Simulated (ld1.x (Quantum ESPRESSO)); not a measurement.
# Pseudopotential generation for Mn: RRKJ, LDA (PW92)

Do these settings give a usable potential? It is generated, then checked for transferability, scattering, ghosts and hardness.

The numbers are computed with ld1.x (Quantum ESPRESSO) 7.5 (LDA (PW92), scalar-relativistic, spin-unpolarised reference atom).

## (1) Settings

Typed settings, in words:

```
element                 : manganese (Mn, Z = 25)
type                    : norm-conserving RRKJ (Kleinman–Bylander form)
frozen core             : [Ar]
valence charge          : 7
reference configuration : 3d5 4s2 4p0
partial waves           : 4p (bound, empty): rc 2.50 bohr; 3d (bound): rc 1.10 bohr; 4s (bound): rc 2.70 bohr
local potential         : the s channel
core correction         : Bessel-smoothed model core, default radius (core density twice the valence density)
```

The outer shells as boxes (Hund's rule for the drawing; the calculation is spin-unpolarised):

```
[Ar] core
3d [↑ ][↑ ][↑ ][↑ ][↑ ]
4s [↑↓]
4p [  ][  ][  ]
```

## (2) Generation

Contents of Mn.in:

```
 &input
   title='Mn', zed=25., rel=1, dft='PW', iswitch=3,
   config='[Ar] 3d5 4s2 4p0',
   nld=3, rlderiv=2.95, eminld=-3.0, emaxld=5.0, deld=0.02
 /
 &inputp
   pseudotype=2, tm=.false., rho0=0.02, lloc=0,
   nlcc=.true., new_core_ps=.true.,
   file_pseudopw='Mn.UPF', file_wfcaegen='ae.wfc', file_wfcncgen='nc.wfc', file_beta='beta', file_chi='chi'
 /
3
4P  2  1   0.00   0.00  2.50  2.50  0.0
3D  3  2   5.00   0.00  1.10  1.10  0.0
4S  1  0   2.00   0.00  2.70  2.70  0.0
 &test
   configts(1)='3d5 4s2 4p0'
 /
```

Run with:

```bash
$ ld1.x < Mn.in > Mn.out
```

The output, Mn.out (without the banner and most projector matrices):

```text
     Program LD1 v.7.5
     --------------------------- All-electron run ----------------------------

     Mn
     scalar relativistic calculation

     atomic number is 25.00
     dft =PW   lsd =0 sic =0 latt =0  beta=0.20 tr2=1.0E-14
     Exchange-correlation= PW
                           (   1   4   0   0   0   0   0)
     mesh =1187 r(mesh) = 100.09544 a.u. xmin = -7.00 dx = 0.01250
     1 Ry =  13.60569312 eV, c = 137.03599908

     n l     nl                  e(Ry)          e(Ha)          e(eV)
     1 0     1S 1( 2.00)      -471.4646      -235.7323     -6414.6023
     2 0     2S 1( 2.00)       -54.5507       -27.2753      -742.1997
     2 1     2P 1( 6.00)       -46.2867       -23.1433      -629.7626
     3 0     3S 1( 2.00)        -6.2773        -3.1387       -85.4073
     3 1     3P 1( 6.00)        -4.0049        -2.0025       -54.4897
     3 2     3D 1( 5.00)        -0.5152        -0.2576        -7.0091
     4 0     4S 1( 2.00)        -0.3883        -0.1941        -5.2828
     4 1     4P 1( 0.00)        -0.1081        -0.0540        -1.4703

     final scf error:  1.7E-15 reached in  31 iterations

     Etot =   -2312.282994 Ry,   -1156.141497 Ha,  -31460.212834 eV

     Ekin =    2336.655913 Ry,    1168.327956 Ha,   31791.823283 eV
     Encl =   -5524.265963 Ry,   -2762.132982 Ha,  -75161.467427 eV
     Eh   =     974.776183 Ry,     487.388092 Ha,   13262.505612 eV
     Exc  =     -99.449127 Ry,     -49.724563 Ha,   -1353.074302 eV

     normalization and overlap integrals

     s(1S/1S) =  1.000000  <r> =   0.0610  <r2> =    0.0050  r(max) =   0.0400
     s(2S/2S) =  1.000000  <r> =   0.2801  <r2> =    0.0927  r(max) =   0.2331
     s(2P/2P) =  1.000000  <r> =   0.2474  <r2> =    0.0753  r(max) =   0.1885
     s(3S/3S) =  1.000000  <r> =   0.8532  <r2> =    0.8413  r(max) =   0.7361
     s(3P/3P) =  1.000000  <r> =   0.9054  <r2> =    0.9685  r(max) =   0.7547
     s(3D/3D) =  1.000000  <r> =   1.2224  <r2> =    2.0235  r(max) =   0.7547
     s(4S/4S) =  1.000000  <r> =   3.0688  <r2> =   10.9442  r(max) =   2.4747
     s(4P/4P) =  1.000000  <r> =   4.4068  <r2> =   23.2062  r(max) =   3.3825

     ------------------------ End of All-electron run ------------------------

     --------------------- Generating NC pseudopotential ---------------------

      Generating local pot.: lloc=0, matching radius rcloc =   2.7000

      Computing core charge for nlcc:

       r > 1.08 : true rho core
      Core charge pseudized with two Bessel functions
      Integrated core pseudo-charge :  10.38

      Wfc   4P  rcut= 2.475  Estimated cut-off energy=       27.79 Ry
      This function has    0 nodes for 0 < r <    2.475

      Wfc   3D  rcut= 1.112  Estimated cut-off energy=      187.66 Ry
      This function has    0 nodes for 0 < r <    1.112

     ------------------- End of pseudopotential generation -------------------

     [... the all-electron block is printed once more ...]


     Computing logarithmic derivative in   2.96653
     Computing logarithmic derivative in   2.96653
     Computing the partial wave expansion
       no projector for channel:   0
     R is outside the sphere for l=    1 j= 0.00
     R is outside the sphere for l=    2 j= 0.00

     ---------------------- Testing the pseudopotential ----------------------

     Mn
     scalar relativistic calculation

     atomic number is 25.00   valence charge is  7.00
     dft =PW   lsd =0 sic =0 latt =0  beta=0.20 tr2=1.0E-14
     mesh =1187 r(mesh) = 100.09544 xmin = -7.00 dx = 0.01250

     n l     nl             e AE (Ry)        e PS (Ry)    De AE-PS (Ry)
     3 2     3D   1( 5.00)       -0.51516       -0.51516        0.00000
     1 0     4S   1( 2.00)       -0.38828       -0.38828        0.00000
     2 1     4P   1( 0.00)       -0.10807       -0.10807       -0.00000

     eps = 2.8E-15  iter = 11

     Etot =   -2312.282994 Ry,   -1156.141497 Ha,  -31460.212834 eV
     Etotps =   -49.250257 Ry,     -24.625128 Ha,    -670.083881 eV

     Ekin =      54.901718 Ry,      27.450859 Ha,     746.975921 eV
     Encl =     -42.354010 Ry,     -21.177005 Ha,    -576.255662 eV
     Ehrt =      27.647928 Ry,      13.823964 Ha,     376.169219 eV
     Ecxc =     -29.241026 Ry,     -14.620513 Ha,    -397.844431 eV
     (Ecc =     -19.045836 Ry,      -9.522918 Ha,    -259.131797 eV)
     Epseu=     -60.204866 Ry,     -30.102433 Ha,    -819.128928 eV

     ---------------------- End of pseudopotential test ----------------------
```

Run time: 2.1 s. Hardware: 1 thread of Neoverse-V2, shared host. This counts the later configuration tests of the new file too.

Partial waves on a coarse radial grid (AE all-electron, PS pseudo):

| r (bohr) | 4p AE | 4p PS | 4s AE | 4s PS |
| --- | --- | --- | --- | --- |
| 0.135 | 0.1070 | 0.0011 | 0.1265 | 0.0192 |
| 0.270 | 0.0341 | 0.0046 | 0.1007 | 0.0391 |
| 0.405 | -0.0900 | 0.0109 | -0.1108 | 0.0607 |
| 0.540 | -0.1661 | 0.0207 | -0.2491 | 0.0847 |
| 0.675 | -0.1828 | 0.0346 | -0.2707 | 0.1122 |
| 0.810 | -0.1561 | 0.0533 | -0.2079 | 0.1439 |
| 0.945 | -0.1040 | 0.0767 | -0.1004 | 0.1807 |
| 1.080 | -0.0400 | 0.1048 | 0.0228 | 0.2231 |
| 1.215 | 0.0275 | 0.1368 | 0.1442 | 0.2711 |
| 1.350 | 0.0936 | 0.1718 | 0.2546 | 0.3238 |
| 1.485 | 0.1555 | 0.2086 | 0.3499 | 0.3796 |
| 1.620 | 0.2119 | 0.2459 | 0.4289 | 0.4356 |
| 1.755 | 0.2624 | 0.2826 | 0.4920 | 0.4884 |
| 1.890 | 0.3068 | 0.3177 | 0.5405 | 0.5347 |
| 2.025 | 0.3455 | 0.3505 | 0.5761 | 0.5718 |
| 2.160 | 0.3787 | 0.3805 | 0.6004 | 0.5983 |
| 2.295 | 0.4069 | 0.4072 | 0.6151 | 0.6144 |
| 2.430 | 0.4304 | 0.4304 | 0.6215 | 0.6214 |
| 2.565 | 0.4497 | 0.4497 | 0.6212 | 0.6212 |
| 2.700 | 0.4651 | 0.4651 | 0.6153 | 0.6153 |
| 2.835 | 0.4771 | 0.4771 | 0.6049 | 0.6049 |
| 2.970 | 0.4859 | 0.4859 | 0.5908 | 0.5908 |
| 3.105 | 0.4919 | 0.4919 | 0.5739 | 0.5739 |
| 3.240 | 0.4954 | 0.4954 | 0.5548 | 0.5548 |
| 3.375 | 0.4967 | 0.4967 | 0.5341 | 0.5341 |
| 3.510 | 0.4960 | 0.4960 | 0.5123 | 0.5123 |

(Part 1 of 2 ends here.)
